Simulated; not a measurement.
**GaH6: from a guess to a relaxed structure**

Where does this trial cell of GaH6 go when cell and atoms are let free?

Program: an electronic-structure code. Level of theory: DFT PBE, scalar-relativistic, plane waves, PAW. These are calculated values, not measurements.

**1. The starting structure**

It takes space group Pm-3m (No. 221, cubic). The conventional cell has a = 3.967 Å, b = 3.967 Å, c = 3.967 Å, α = 90.00°, β = 90.00°, γ = 90.00°. Ga (site symmetry m-3m) is surrounded by 24 H at 2.92 Å. H (site symmetry 4mm) is surrounded by 5 H at 1.64 Å.

As a file:

```xyz
7
Lattice="3.9666 0.0000 0.0000 0.0000 3.9666 0.0000 0.0000 0.0000 3.9666" Properties=species:S:1:pos:R:3 pbc="T T T"
Ga    0.0000    0.0000    0.0000
H     1.9833    1.9833    0.8211
H     1.9833    1.9833    3.1455
H     0.8211    1.9833    1.9833
H     3.1455    1.9833    1.9833
H     1.9833    0.8211    1.9833
H     1.9833    3.1455    1.9833
```

Recipe of the guess: species swapped into a database cell of SrB6 (Pm-3m, No. 221), with Ga on the Sr sites and H on the B sites. The dimensions are guesses.

**2. The guess as it stands, on a coarse mesh**

input.yaml

```yaml
crystal:
  lattice:
    - [3.96662923, 0.0, 0.0]
    - [0.0, 3.96662923, 0.0]
    - [0.0, 0.0, 3.96662923]
  atoms:
    - { symbol: Ga, position: [0.0, 0.0, 0.0] }
    - { symbol: H, position: [0.5, 0.5, 0.207] }
    - { symbol: H, position: [0.5, 0.5, 0.793] }
    - { symbol: H, position: [0.207, 0.5, 0.5] }
    - { symbol: H, position: [0.793, 0.5, 0.5] }
    - { symbol: H, position: [0.5, 0.207, 0.5] }
    - { symbol: H, position: [0.5, 0.793, 0.5] }
basis:
  ecutwfc: 420
kpoints:
  mp_grid: { grid: [4, 4, 4] }
hamiltonian:
  xc: pbe
scf:
  occupations: { method: gaussian, width: 0.1 }
  lower_state_search: "off"
output:
  forces: true
  stress: true
  eigenvalues: true
```

Command:

```
$ dft run input.yaml --threads 1 --pin off --max-ram 2048MiB --backend cpu --events-out ev --progress --plain --runs-dir out
```

Standard output, shortened:

```text
Warning: RAYON_NUM_THREADS=1 ignored (pool sized by the plan → 1); use --threads N
[...]
Pseudopotentials: kind: paw
Pseudopotential: Ga, paw, valence charge 13, recommended cutoff 420 eV (normal), Ga.paw
Pseudopotential: H, paw, valence charge 1, recommended cutoff 420 eV (normal), H.paw
Functional definition: PBE
[...]
Crystal: 7 atoms, lattice volume = 62.412 Å³
Basis set: ecut = 420 eV, 1213 PW (Γ), exchange–correlation on 54×54×54 points (8 copies of the dense FFT grid, shifted against one another)
Bands: 17, of which v1, the nominal top of the filled ones, is band 10 counted from 1 (9 counted from 0)
Symmetry: 48 space group operations
Space group: Pm-3m (ITA 221), of the structure as read, at distance tolerance 4.0e-5 Å
[...]
  atom   2  H     -0.00000000    -0.00000000    -1.13918096
  atom   3  H      0.00000000    -0.00000000     1.13918096
  atom   4  H     -1.13918096     0.00000000     0.00000000
  atom   5  H      1.13918096    -0.00000000     0.00000000
  atom   6  H     -0.00000000    -1.13918096    -0.00000000
  atom   7  H      0.00000000     1.13918096    -0.00000000
[...]
--- Stress (GPa, compression-positive) ---
       -9.960853       0.000000       0.000000
        0.000000      -9.960853       0.000000
       -0.000000       0.000000      -9.960853
  P = ⅓ Tr σ = -9.9609 GPa (-99.609 kbar)
--- Band table (eV; the first three rows and the last of 10) ---
  k-point 0: bands = ["-12.6858", "-12.6858", "-12.6626", "-12.6626", "-12.6626", "-7.8368", "-1.1858", "1.9003", "1.9003", "2.0467", "2.0467", "2.0467", "7.4790", "7.4790", "7.4790", "12.8770", "12.8770"]
[...]
```

Wall time 0.74 s (1 thread of Arm Neoverse V2, shared host); peak memory 0.27 GiB.

The probe gives pressure -10.0 GPa, largest force 1.14 eV/Å, gap on this mesh none (metal). A guess like this is first relaxed loosely on the coarse mesh.

**3. A loose first relaxation**

Changes to input.yaml since step 2:

```diff
@@ -26 +26,6 @@
   eigenvalues: true
+relax:
+  adjacent_minimum: "off"
+  f_tol: 0.04
+  max_steps: 70
+  cell: { stress_tol: 0.4 }
```

Command:

```
$ dft run input.yaml --threads 1 --pin off --max-ram 2048MiB --backend cpu --events-out ev --progress --plain --runs-dir out
```

Standard output:

```text
Warning: RAYON_NUM_THREADS=1 ignored (pool sized by the plan → 1); use --threads N
Engine: dft, aarch64-unknown-linux-gnu
Pseudopotentials: kind: paw
Pseudopotential: Ga, paw, valence charge 13, recommended cutoff 420 eV (normal), Ga.paw
Pseudopotential: H, paw, valence charge 1, recommended cutoff 420 eV (normal), H.paw
Functional definition: PBE
  parameter kappa = 0.804
  parameter beta = 0.06672455060314922
  exchange = pbe_x(kappa = kappa, mu = beta*pi^2/3)
  correlation = pbe_c(beta = beta)
Crystal: 7 atoms, lattice volume = 62.412 Å³
Basis set: ecut = 420 eV, 1213 PW (Γ), exchange–correlation on 54×54×54 points (8 copies of the dense FFT grid, shifted against one another)
Bands: 17, of which v1, the nominal top of the filled ones, is band 10 counted from 1 (9 counted from 0)
Symmetry: 48 space group operations
Space group: Pm-3m (ITA 221), of the structure as read, at distance tolerance 4.0e-5 Å
k-points: 10 of 64
Non-local potential: Ga, projectors of the file, l = 0: 2, l = 1: 2, l = 2: 3, l = 3: 1
Non-local potential: H, projectors of the file, l = 0: 2, l = 1: 1
PAW form: soft (Blöchl's): semilocal exchange-correlation on the pseudo side does not see the compensation charge
PAW one-centre angular grid: Ga, 590 points (default); XC on 64 Gauss nodes
PAW one-centre angular grid: H, 110 points (default); XC on 64 Gauss nodes
Initial density: superposition of atomic densities (neutral atoms: chi_scale 0, normalization atom), corrected by the library's trained network
Initial wavefunctions: pseudopotential atomic-orbital guess
Functional: x = pbe(κ = 0.804, μ = 0.2195149727645171), c = pbe(β = 0.06672455060314922)
SCF iter   1: F=—  HF=-3870.936585 eV  |F-HF|=—  |Δ(HF+E_count)|=         —  Δρ=3.17e-3  dr2=9.41e-3  ethr=1.77e-3  ⟨swp⟩=5.4  Hψ=840  notcnv=0
preconditioner: auto → none  [insulator: Δε(μ)=0.121 eV  Ē_g=15.088 eV  σ=0.100 eV  W_gap=0.61  n_scr=6 (ndim 8)  ℏωp=20.5 eV  f_vac=0.000  D(μ)=1.88/eV (n_scr^D=18)  ε∞_Penn≈2.8]
SCF iter   2: F=—  HF=-3870.935670 eV  |F-HF|=—  |Δ(HF+E_count)|=   9.15e-4  Δρ=1.49e-3  dr2=1.68e-3  ethr=4.95e-5  ⟨swp⟩=1.0  Hψ=250  notcnv=0  defer=1
SCF iter   3: F=—  HF=-3870.936040 eV  |F-HF|=—  |Δ(HF+E_count)|=   3.70e-4  Δρ=5.11e-4  dr2=8.18e-5  ethr=8.82e-6  ⟨swp⟩=2.0  Hψ=245  notcnv=0  defer=1
SCF iter   4: F=—  HF=-3870.935947 eV  |F-HF|=—  |Δ(HF+E_count)|=   9.31e-5  Δρ=1.41e-4  dr2=5.02e-6  ethr=4.31e-7  ⟨swp⟩=2.0  Hψ=237  notcnv=0  defer=1
SCF iter   5: F=—  HF=-3870.935953 eV  |F-HF|=—  |Δ(HF+E_count)|=   5.73e-6  Δρ=4.88e-5  dr2=1.09e-6  ethr=2.64e-8  ⟨swp⟩=2.0  Hψ=252  notcnv=0  defer=1
SCF iter   6: F=—  HF=-3870.935952 eV  |F-HF|=—  |Δ(HF+E_count)|=   5.03e-7  Δρ=2.02e-5  dr2=1.59e-7  ethr=5.76e-9  ⟨swp⟩=2.0  Hψ=209  notcnv=0  defer=1
SCF iter   7: F=-3870.935952 eV  HF=-3870.935952 eV  |F-HF|=6.85e-9  |Δ(HF+E_count)|=   1.05e-7  Δρ=3.36e-6  dr2=3.54e-9  ethr=5.26e-10  ⟨swp⟩=7.3  Hψ=704  notcnv=0
SCF 1 converged in 7 iterations: F = -3870.935952 eV  dr2 = 3.54e-9
relax step   1: F+E_penalty+E_count = -3870.93595221 eV  Δ(F+E_penalty+E_count) = +0.000e0 eV  max|allowed force component| = 1.139e0 eV/Å  Δτ_max = 0.0000 Å  P = -9.961 GPa  Ω = 62.412 Å³  (7 SCF iters, dr2 threshold 1.00e-7 eV, accepted)
Crystal: 7 atoms, lattice volume = 53.906 Å³
Basis set: ecut = 420 eV, 1021 PW (Γ), exchange–correlation on 54×54×54 points (8 copies of the dense FFT grid, shifted against one another)
Initial density: handed on by an earlier stage of this run
Initial wavefunctions: those handed on with the density
iter 1 solved again at ethr=8.43e-4 eV; its pass at ethr=3.10e-3 eV (dr2=1.60e-1 eV) is discarded
SCF iter   1: F=—  HF=-3873.159511 eV  |F-HF|=—  |Δ(HF+E_count)|=         —  Δρ=1.86e-2  dr2=1.61e-1  ethr=8.43e-4  ⟨swp⟩=1.1  Hψ=1051  notcnv=0
preconditioner: auto → none  [insulator: Δε(μ)=0.501 eV  Ē_g=15.825 eV  σ=0.100 eV  W_gap=0.67  n_scr=6 (ndim 8)  ℏωp=22.0 eV  f_vac=0.000  D(μ)=0.48/eV (n_scr^D=0)  ε∞_Penn≈2.9]
SCF iter   2: F=—  HF=-3873.121473 eV  |F-HF|=—  |Δ(HF+E_count)|=   3.80e-2  Δρ=7.53e-3  dr2=2.50e-2  ethr=8.43e-4  ⟨swp⟩=2.0  Hψ=239  notcnv=0
SCF iter   3: F=—  HF=-3873.116457 eV  |F-HF|=—  |Δ(HF+E_count)|=   5.02e-3  Δρ=1.50e-3  dr2=7.08e-4  ethr=1.31e-4  ⟨swp⟩=2.8  Hψ=293  notcnv=0
SCF iter   4: F=—  HF=-3873.115865 eV  |F-HF|=—  |Δ(HF+E_count)|=   5.92e-4  Δρ=2.95e-4  dr2=4.59e-5  ethr=3.73e-6  ⟨swp⟩=2.0  Hψ=265  notcnv=0
SCF iter   5: F=—  HF=-3873.115858 eV  |F-HF|=—  |Δ(HF+E_count)|=   6.71e-6  Δρ=8.51e-5  dr2=2.46e-6  ethr=2.42e-7  ⟨swp⟩=2.1  Hψ=253  notcnv=0
SCF iter   6: F=-3873.115859 eV  HF=-3873.115859 eV  |F-HF|=1.21e-8  |Δ(HF+E_count)|=   1.12e-6  Δρ=6.67e-6  dr2=1.14e-8  ethr=3.68e-9  ⟨swp⟩=5.3  Hψ=711  notcnv=0
SCF 2 converged in 6 iterations: F = -3873.115859 eV  dr2 = 1.14e-8
relax step   2: F+E_penalty+E_count = -3873.11585929 eV  Δ(F+E_penalty+E_count) = -2.180e0 eV  max|allowed force component| = 2.024e0 eV/Å  Δτ_max = 0.1708 Å  P = -7.995 GPa  Ω = 53.906 Å³  energy of the carried Pulay correction = +8.087e-3 eV  (6 SCF iters, dr2 threshold 7.00e-7 eV, accepted)
Crystal: 7 atoms, lattice volume = 51.219 Å³
iter 1 solved again at ethr=2.84e-3 eV; its pass at ethr=3.10e-3 eV (dr2=5.39e-1 eV) is discarded
SCF iter   1: F=—  HF=-3875.407137 eV  |F-HF|=—  |Δ(HF+E_count)|=         —  Δρ=4.11e-2  dr2=5.40e-1  ethr=2.84e-3  ⟨swp⟩=1.0  Hψ=1075  notcnv=0
preconditioner: auto → none  [insulator: Δε(μ)=0.123 eV  Ē_g=17.069 eV  σ=0.100 eV  W_gap=0.59  n_scr=6 (ndim 8)  ℏωp=22.6 eV  f_vac=0.000  D(μ)=2.87/eV (n_scr^D=26)  ε∞_Penn≈2.8]
SCF iter   2: F=—  HF=-3875.268802 eV  |F-HF|=—  |Δ(HF+E_count)|=   1.38e-1  Δρ=1.63e-2  dr2=8.03e-2  ethr=2.84e-3  ⟨swp⟩=2.0  Hψ=229  notcnv=0
SCF iter   3: F=—  HF=-3875.248038 eV  |F-HF|=—  |Δ(HF+E_count)|=   2.08e-2  Δρ=1.53e-3  dr2=6.56e-4  ethr=4.23e-4  ⟨swp⟩=2.2  Hψ=296  notcnv=0  defer=14
SCF iter   4: F=—  HF=-3875.247804 eV  |F-HF|=—  |Δ(HF+E_count)|=   2.34e-4  Δρ=5.13e-4  dr2=8.72e-5  ethr=3.45e-6  ⟨swp⟩=2.0  Hψ=252  notcnv=0  defer=14
SCF iter   5: F=—  HF=-3875.247772 eV  |F-HF|=—  |Δ(HF+E_count)|=   3.24e-5  Δρ=1.82e-4  dr2=9.93e-6  ethr=4.59e-7  ⟨swp⟩=2.0  Hψ=250  notcnv=0  defer=14
SCF iter   6: F=-3875.247776 eV  HF=-3875.247776 eV  |F-HF|=5.99e-8  |Δ(HF+E_count)|=   3.99e-6  Δρ=3.15e-5  dr2=2.48e-7  ethr=3.68e-9  ⟨swp⟩=5.1  Hψ=758  notcnv=0
SCF 3 converged in 6 iterations: F = -3875.247776 eV  dr2 = 2.48e-7
relax step   3: F+E_penalty+E_count = -3875.24777572 eV  Δ(F+E_penalty+E_count) = -2.132e0 eV  max|allowed force component| = 7.659e-1 eV/Å  Δτ_max = 0.1962 Å  P = +3.050 GPa  Ω = 51.219 Å³  energy of the carried Pulay correction = +1.089e-2 eV  (6 SCF iters, dr2 threshold 7.00e-7 eV, accepted)
[... from here on, the SCF cycles and remarks between the steps are left out ...]
relax step   4: F+E_penalty+E_count = -3872.93595965 eV  Δ(F+E_penalty+E_count) = +2.312e0 eV  max|allowed force component| = 1.103e1 eV/Å  Δτ_max = 0.1606 Å  P = +22.706 GPa  Ω = 59.492 Å³  energy of the carried Pulay correction = +2.648e-3 eV  (6 SCF iters, dr2 threshold 7.00e-7 eV, rejected (line search))
relax step   5: F+E_penalty+E_count = -3875.37258516 eV  Δ(F+E_penalty+E_count) = -1.248e-1 eV  max|allowed force component| = 6.749e-1 eV/Å  Δτ_max = 0.0174 Å  P = +1.668 GPa  Ω = 55.208 Å³  energy of the carried Pulay correction = +6.773e-3 eV  (8 SCF iters, accepted)
relax step   6: F+E_penalty+E_count = -3875.48815488 eV  Δ(F+E_penalty+E_count) = -1.156e-1 eV  max|allowed force component| = 3.303e-1 eV/Å  Δτ_max = 0.0262 Å  P = +1.844 GPa  Ω = 59.481 Å³  energy of the carried Pulay correction = +2.659e-3 eV  (6 SCF iters, dr2 threshold 7.00e-7 eV, accepted)
relax step   7: F+E_penalty+E_count = -3875.58731208 eV  Δ(F+E_penalty+E_count) = -9.916e-2 eV  max|allowed force component| = 2.495e-1 eV/Å  Δτ_max = 0.0356 Å  P = +2.494 GPa  Ω = 66.362 Å³  energy of the carried Pulay correction = -3.392e-3 eV  (9 SCF iters, dr2 threshold 7.00e-7 eV, accepted)
relax step   8: F+E_penalty+E_count = -3875.64324531 eV  Δ(F+E_penalty+E_count) = -5.593e-2 eV  max|allowed force component| = 7.060e-1 eV/Å  Δτ_max = 0.0292 Å  P = +2.273 GPa  Ω = 76.004 Å³  energy of the carried Pulay correction = -1.086e-2 eV  (7 SCF iters, dr2 threshold 7.00e-7 eV, accepted)
relax step   9: F+E_penalty+E_count = -3875.68762278 eV  Δ(F+E_penalty+E_count) = -4.438e-2 eV  max|allowed force component| = 2.405e-1 eV/Å  Δτ_max = 0.0009 Å  P = -0.321 GPa  Ω = 85.139 Å³  energy of the carried Pulay correction = -1.705e-2 eV  (6 SCF iters, dr2 threshold 7.00e-7 eV, accepted)
relax step  10: F+E_penalty+E_count = -3875.68817605 eV  Δ(F+E_penalty+E_count) = -5.533e-4 eV  max|allowed force component| = 9.945e-2 eV/Å  Δτ_max = 0.0076 Å  P = -0.008 GPa  Ω = 87.075 Å³  energy of the carried Pulay correction = -1.827e-2 eV  (5 SCF iters, dr2 threshold 7.00e-7 eV, accepted)
relax step  11: F+E_penalty+E_count = -3875.69032741 eV  Δ(F+E_penalty+E_count) = -2.151e-3 eV  max|allowed force component| = 1.044e-3 eV/Å  Δτ_max = 0.0037 Å  P = +0.018 GPa  Ω = 85.464 Å³  energy of the carried Pulay correction = -1.726e-2 eV  (5 SCF iters, dr2 threshold 6.18e-7 eV, accepted)
relax step  12: F+E_penalty+E_count = -3875.75441839 eV  Δ(F+E_penalty+E_count) = -6.409e-2 eV  max|allowed force component| = 1.520e-3 eV/Å  Δτ_max = 0.0000 Å  P = +0.722 GPa  Ω = 85.464 Å³  stress off target by 7.22e-1 GPa  SCF on the basis re-selected at this cell (its energy is not comparable with the rows above)  (6 SCF iters)
relax step  13: F+E_penalty+E_count = -3875.76888601 eV  Δ(F+E_penalty+E_count) = -1.447e-2 eV  max|allowed force component| = 2.903e-2 eV/Å  Δτ_max = 0.0075 Å  P = +0.426 GPa  Ω = 91.280 Å³  energy of the carried Pulay correction = -6.825e-3 eV  (6 SCF iters, dr2 threshold 7.00e-7 eV, accepted)
relax step  14: F+E_penalty+E_count = -3875.77458583 eV  Δ(F+E_penalty+E_count) = -5.700e-3 eV  max|allowed force component| = 2.979e-2 eV/Å  Δτ_max = 0.0161 Å  P = +0.291 GPa  Ω = 103.553 Å³  energy of the carried Pulay correction = -2.744e-2 eV  (7 SCF iters, dr2 threshold 4.54e-7 eV, accepted)
relax step  15: F+E_penalty+E_count = -3875.74755299 eV  Δ(F+E_penalty+E_count) = +2.703e-2 eV  max|allowed force component| = 1.965e-1 eV/Å  Δτ_max = 0.0148 Å  P = -0.090 GPa  Ω = 116.877 Å³  energy of the carried Pulay correction = -5.189e-2 eV  (8 SCF iters, rejected (line search))
relax step  16: F+E_penalty+E_count = -3875.76852688 eV  Δ(F+E_penalty+E_count) = +6.059e-3 eV  max|allowed force component| = 3.272e-2 eV/Å  Δτ_max = 0.0051 Å  P = -0.009 GPa  Ω = 109.320 Å³  energy of the carried Pulay correction = -3.863e-2 eV  (8 SCF iters, accepted)
Basis set: ecut = 420 eV, 2103 PW (Γ), exchange–correlation on 64×64×64 points (8 copies of the dense FFT grid, shifted against one another)
iter 1 solved again at ethr=1.13e-6 eV; its pass at ethr=3.10e-3 eV (dr2=2.15e-4 eV) is discarded
SCF iter   1: F=—  HF=-3875.747654 eV  |F-HF|=—  |Δ(HF+E_count)|=         —  Δρ=1.78e-3  dr2=2.04e-4  ethr=1.13e-6  ⟨swp⟩=2.0  Hψ=1256  notcnv=0
preconditioner: auto → LDOS  [metal: Δε(μ)=0.072 eV  Ē_g=10.278 eV  σ=0.100 eV  W_gap=0.37  n_scr=18 (ndim 8)  ℏωp=10.7 eV  f_vac=0.027  D(μ)=4.88/eV (n_scr^D=32)  β→1.0]
SCF iter   2: F=—  HF=-3875.807647 eV  |F-HF|=—  |Δ(HF+E_count)|=   6.00e-2  Δρ=2.31e-4  dr2=4.28e-5  ethr=1.07e-6  ⟨swp⟩=2.0  Hψ=323  notcnv=0
SCF iter   3: F=—  HF=-3875.807571 eV  |F-HF|=—  |Δ(HF+E_count)|=   7.62e-5  Δρ=1.57e-4  dr2=1.15e-5  ethr=2.25e-7  ⟨swp⟩=2.0  Hψ=269  notcnv=0
SCF iter   4: F=—  HF=-3875.807621 eV  |F-HF|=—  |Δ(HF+E_count)|=   4.96e-5  Δρ=4.53e-5  dr2=1.13e-6  ethr=6.06e-8  ⟨swp⟩=2.0  Hψ=248  notcnv=0
SCF iter   5: F=—  HF=-3875.807634 eV  |F-HF|=—  |Δ(HF+E_count)|=   1.29e-5  Δρ=1.14e-5  dr2=2.04e-7  ethr=5.95e-9  ⟨swp⟩=2.0  Hψ=256  notcnv=0
SCF iter   6: F=—  HF=-3875.807634 eV  |F-HF|=—  |Δ(HF+E_count)|=   4.92e-7  Δρ=3.16e-6  dr2=3.09e-8  ethr=1.07e-9  ⟨swp⟩=3.0  Hψ=281  notcnv=0
SCF iter   7: F=-3875.807634 eV  HF=-3875.807634 eV  |F-HF|=1.67e-9  |Δ(HF+E_count)|=   8.96e-9  Δρ=8.14e-7  dr2=1.36e-9  ethr=2.36e-11  ⟨swp⟩=2.5  Hψ=534  notcnv=0
SCF 17 converged in 7 iterations: F = -3875.807634 eV  dr2 = 1.36e-9
relax step  17: F+E_penalty+E_count = -3875.80763408 eV  Δ(F+E_penalty+E_count) = -3.911e-2 eV  max|allowed force component| = 3.393e-2 eV/Å  Δτ_max = 0.0000 Å  P = +0.104 GPa  Ω = 109.320 Å³  stress off target by 1.04e-1 GPa  SCF on the basis re-selected at this cell (its energy is not comparable with the rows above)  (7 SCF iters)
basis re-selected at this cell: Δ(F+E_penalty+E_count) = -3.911e-2 eV, ΔP = +0.112 GPa vs the last step (what re-selecting the basis moved, of the pressure what is left beyond the Pulay correction that the steps carried, after the strain that the cell walked since its last selection, with what the two solves' SCF thresholds leave and, on support functions, any second-order correction that the steps lacked; it is no measure of the basis error at this ecutwfc). The dense FFT grid was sized anew with the basis: this SCF ran on 32×32×32 points, the steps before it on 30×30×30, so part of this shift can come from that change (see relax.cell in the input reference). This SCF's stress stands 1.04e-1 GPa from its target on what of the cell is left free (relax.cell.stress_tol is 4.00e-1 GPa) and its largest allowed force component is 3.39e-2 eV/Å (relax.f_tol is 4.00e-2 eV/Å): within both
SCF converged after 7 iterations
Free energy (F): -3875.807634 eV
Harris-Foulkes:  -3875.807634 eV  (|F-HF|=1.67e-9)
Internal energy: -3875.783264 eV  (E = F + TS)
E sigma→0 (E₀):  -3875.795449 eV
Entropy (-TS):   -0.024370 eV (-3.481 meV/atom)
Fermi energy:    1.129793 eV
--- Per-component energies (eV) ---
  E_band       = -202.778007
  E_kinetic    = 192.392159
  E_local      = -2737.497518  (includes V_loc(G=0)·N_el)
  E_nonlocal   = 429.634672
  E_hartree    = 1219.461859
  E_xc         = -120.132098
  E_vxc        = -122.759542  (∫ρ·V_xc dr)
  E_paw        = -1985.170661  (= ΣΔE_a)
  E_vpaw       = -403.465518  (= ΣTr[D̂ρ^β])
  E_aug_tail   = -0.007171  (compensation charges beyond the density's cutoff)
  E_ewald      = -874.464504
  E_smearing   = -0.024370  (= −TS)
  E_closure    = 0.000000  (closes the sum)
  Σ components = -3875.807634   (vs F -3875.807634, Δ=0.00e0)
--- Forces (eV/Å), atoms counted from 1 ---
  atom   1  Ga    -0.00000000     0.00000000     0.00000000
  atom   2  H     -0.00000000    -0.00000000    -0.03393342
  atom   3  H      0.00000000     0.00000000     0.03393342
  atom   4  H     -0.03393342    -0.00000000    -0.00000000
  atom   5  H      0.03393342     0.00000000     0.00000000
  atom   6  H     -0.00000000    -0.03393342    -0.00000000
  atom   7  H      0.00000000     0.03393342     0.00000000
  max |Σ_I F_I| component: 6.94e-18 eV/Å
--- Stress (GPa, compression-positive) ---
        0.103721       0.000000      -0.000000
        0.000000       0.103721       0.000000
        0.000000       0.000000       0.103721
  P = ⅓ Tr σ = 0.1037 GPa (1.037 kbar)
--- Band table (eV; the first three rows and the last of 10) ---
  k-point 0: bands = ["-15.1446", "-15.1446", "-15.1428", "-15.1428", "-15.1428", "-8.3399", "-6.6059", "-6.6059", "-4.4201", "1.5920", "1.5920", "1.5920", "5.9105", "5.9105", "5.9105", "7.0804", "7.0804"]
  k-point 1: bands = ["-15.1445", "-15.1432", "-15.1432", "-15.1432", "-15.1428", "-8.1092", "-6.8396", "-6.5919", "-4.5673", "1.6534", "1.8644", "1.8644", "5.0177", "5.2500", "5.2500", "6.1971", "7.1415"]
  k-point 2: bands = ["-15.1443", "-15.1436", "-15.1436", "-15.1428", "-15.1418", "-7.6364", "-7.3336", "-6.5778", "-4.6822", "1.6952", "2.2583", "2.2583", "4.4593", "4.4593", "4.5677", "5.6584", "6.6682"]
  k-point 9: bands = ["-15.1448", "-15.1448", "-15.1448", "-15.1402", "-15.1402", "-7.0180", "-7.0180", "-7.0180", "-4.6635", "0.4749", "0.4749", "0.4749", "1.3875", "8.5069", "8.5069", "8.5069", "9.1565"]
--- Relaxed structure (15 steps of the walk, 13 accepted, 2 SCFs on fresh bases) ---
  F+E_penalty+E_count = -3875.80763408 eV   max|allowed force component| = 3.393e-2 eV/Å   (the final SCF, on the basis selected at the relaxed cell)
  cell:  # Å, volume = 109.3202 Å³
    - [4.781529740802287, 9.200327838499857e-33, -1.925929944387231e-34]
    - [8.429955860744964e-33, 4.781529740802287, -6.4197664812907865e-34]
    - [3.2098832406453954e-34, -7.7037197775489426e-34, 4.781529740802287]
  atoms:
    - { symbol: Ga, position: [1.5618906195663314e-20, -2.2647413983700224e-18, 1.015228902717597e-18] }
    - { symbol: H, position: [0.5, 0.5, 0.07868741571775913] }
    - { symbol: H, position: [0.5, 0.5, 0.921312584282241] }
    - { symbol: H, position: [0.07868741571775911, 0.5, 0.5] }
    - { symbol: H, position: [0.9213125842822409, 0.5, 0.5] }
    - { symbol: H, position: [0.5, 0.07868741571775913, 0.5] }
    - { symbol: H, position: [0.5, 0.921312584282241, 0.5] }
```

Run time: 15 s. Hardware: 1 thread of Arm Neoverse V2, shared host; peak memory 0.33 GiB.

Relaxation path:

| step | E - E(step 1) (eV/cell) | largest force component (eV/Å) | pressure (GPa) | volume (Å³) |
| --- | --- | --- | --- | --- |
| 1 | 0.0000 | 1.1392 | -9.96 | 62.41 |
| 2 | -2.1799 | 2.0237 | -8.00 | 53.91 |
| 3 | -4.3118 | 0.7659 | 3.05 | 51.22 |
| 4 | -2.0000 | 11.0263 | 22.71 | 59.49 |
| 5 | -4.4366 | 0.6749 | 1.67 | 55.21 |
| 6 | -4.5522 | 0.3303 | 1.84 | 59.48 |
| 7 | -4.6514 | 0.2495 | 2.49 | 66.36 |
| 8 | -4.7073 | 0.7060 | 2.27 | 76.00 |
| 9 | -4.7517 | 0.2405 | -0.32 | 85.14 |
| 10 | -4.7522 | 0.0994 | -0.01 | 87.08 |
| 11 | -4.7544 | 0.0010 | 0.02 | 85.46 |
| 12 | -4.8185 | 0.0015 | 0.72 | 85.46 |
| 13 | -4.8329 | 0.0290 | 0.43 | 91.28 |
| 14 | -4.8386 | 0.0298 | 0.29 | 103.55 |
| 15 | -4.8116 | 0.1965 | -0.09 | 116.88 |
| 16 | -4.8326 | 0.0327 | -0.01 | 109.32 |
| 17 | -4.8717 | 0.0339 | 0.10 | 109.32 |

Step 1 is the start. Steps 12, 17 each repeat the geometry before them on a plane-wave basis chosen anew, so the energy can jump there without any move. Steps 4, 15 were tried and not accepted.

|  | before | after | change |
| --- | --- | --- | --- |
| a (Å) | 3.967 | 4.782 | +20.5 % |
| b (Å) | 3.967 | 4.782 | +20.5 % |
| c (Å) | 3.967 | 4.782 | +20.5 % |
| volume (Å³/atom) | 8.92 | 15.62 | +75.2 % |
| shortest distance (Å) | 1.642 | 0.752 | -54.2 % |
| space group (0.01 Å) | Pm-3m | Pm-3m | same |

The end holds layers, chains or molecules that no bond joins, and this functional has no dispersion term, so the space between them comes out too large.

Forces and stress were held to the start's 48 operations: a distortion of lower symmetry was not tested.

(Part 1 of 2 ends here.)
